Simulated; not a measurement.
**C4H10 (isobutane) at revPBE/cc-pVDZ**

What is the electronic atomisation energy of C4H10 (isobutane) at revPBE/cc-pVDZ? 

The calculation is run with an electronic-structure code.

19 further runs of the same task are left out: 19 set aside as unsound or not needed. Runs told in other sessions of the task aren't counted.

## (1) The molecule

C4H10 has 14 atoms, charge 0, and is taken as a singlet. SMILES: `CC(C)C`. The coordinates come from a PBE0-D4/def2-TZVP relaxation.

Bond lengths: C1–C2 1.522 Å, C2–C3 1.522 Å, C2–C4 1.522 Å, C1–H5 1.093 Å, C1–H6 1.093 Å, C1–H7 1.095 Å, C2–H8 1.098 Å, C3–H9 1.095 Å, C3–H10 1.093 Å, C3–H11 1.093 Å, C4–H12 1.093 Å, C4–H13 1.095 Å, C4–H14 1.093 Å. Some angles: C1–C2–C3 111.0°, C1–C2–C4 111.0°, C3–C2–C4 111.0°, C1–C2–H8 107.9°, C3–C2–H8 107.9°, C4–C2–H8 107.9°, C2–C1–H5 111.4°, C2–C1–H6 111.4°, C2–C1–H7 110.6°, C2–C3–H9 110.6°.

## (2) A single-point energy at revPBE/cc-pVDZ

The input, run.yaml:

```yaml
crystal:
  periodic: [false, false, false]
  atoms:
    - {symbol: C, position_ang: [-0.528370, 1.080000, -0.808920]}
    - {symbol: C, position_ang: [-0.330970, -0.011520, 0.232700]}
    - {symbol: C, position_ang: [0.860230, 0.298630, 1.127250]}
    - {symbol: C, position_ang: [-0.175300, -1.373170, -0.428410]}
    - {symbol: H, position_ang: [-1.399880, 0.879150, -1.437500]}
    - {symbol: H, position_ang: [-0.669220, 2.057790, -0.340860]}
    - {symbol: H, position_ang: [0.345540, 1.148760, -1.465090]}
    - {symbol: H, position_ang: [-1.228540, -0.042820, 0.863800]}
    - {symbol: H, position_ang: [1.782960, 0.340450, 0.539160]}
    - {symbol: H, position_ang: [0.991830, -0.466790, 1.896530]}
    - {symbol: H, position_ang: [0.742690, 1.262900, 1.628620]}
    - {symbol: H, position_ang: [-0.061790, -2.167040, 0.314470]}
    - {symbol: H, position_ang: [0.711290, -1.390300, -1.070820]}
    - {symbol: H, position_ang: [-1.040470, -1.616040, -1.050900]}
basis:
  gaussian:
    orbitals: cc-pVDZ
hamiltonian:
  xc: {name: revPBE}
accuracy: high
output:
  orbitals: {seedname: orbitals}
```

Run with:

```
dft run run.yaml --threads 1 --pin off --max-ram 3480MiB --events-out events.jsonl --progress --plain --runs-dir runs
```

The program printed:

```text
Warning: RAYON_NUM_THREADS=1 ignored (pool sized by the plan → 1); use --threads N
Functional definition: revPBE
  name "revPBE"
  parameter kappa = 1.245
  parameter beta = 0.06672455060314922
  exchange = pbe_x(kappa = kappa, mu = beta*pi^2/3)
  correlation = pbe_c(beta = beta)
2675 factors; integrals over basis functions are off by at most 3.5e-9 eV
mean field evaluation 1: about -4297.3942 eV, gradient 7.0e1 eV
mean field evaluation 2: about -4278.8915 eV, gradient 1.1e2 eV
mean field evaluation 4: about -4310.2354 eV, gradient 5.7e0 eV
mean field evaluation 8: about -4310.2977 eV, gradient 5.7e-2 eV
mean field evaluation 16: about -4310.2977 eV, gradient 6.8e-7 eV
mean field -4310.29769154 eV, -158.4005185394 hartree, gradient 2.6e-8 eV, S^2 0.000000; 0 other end points of the search recorded, 0 dependent functions left out
reference -4310.29769628 eV, -158.4005187136 hartree; 17, 17 occupied and 89, 89 virtual orbitals, 2675 factors
Total energy: -4310.29769628 eV, -158.4005187136 hartree
```

Wall time 9 s (1 thread of Arm Neoverse V2, shared host); peak memory 0.33 GiB.

## (3) The C atom

The input, run.yaml:

```yaml
crystal:
  periodic: [false, false, false]
  atoms:
    - {symbol: C, position_ang: [0.000000, 0.000000, 0.000000]}
basis:
  gaussian:
    orbitals: cc-pVDZ
magnetization:
  spin_polarized: true
  initial_magnetization: 2
hamiltonian:
  xc: {name: revPBE}
accuracy: high
```

Run the same way, it converges to -37.83850 Eh (log not shown).

## (4) The H atom

The input, input.yaml:

```yaml
crystal:
  periodic: [false, false, false]
  atoms:
    - {symbol: H, position_ang: [0.000000, 0.000000, 0.000000]}
basis:
  gaussian: {orbitals: cc-pVDZ}
magnetization: {spin_polarized: true, initial_magnetization: 1}
hamiltonian: {xc: {name: revPBE}}
accuracy: high
```

Run the same way, it converges to -0.50319 Eh (log not shown).

## (5) What came out

At revPBE/cc-pVDZ:

```
                     quantity          value
       molecule: total energy  -158.40052 Eh
        molecule: HOMO energy       -7.46 eV
        molecule: LUMO energy        1.12 eV
      molecule: HOMO–LUMO gap        8.58 eV
         C atom: total energy   -37.83850 Eh
                 C atom: ⟨S²⟩          2.002
         H atom: total energy    -0.50319 Eh
                 H atom: ⟨S²⟩          0.750
electronic atomisation energy      54.820 eV
```

**Reading.** Taking the molecule apart into free atoms costs 54.82 eV (1264 kcal/mol), before zero-point energy and without spin-orbit coupling.
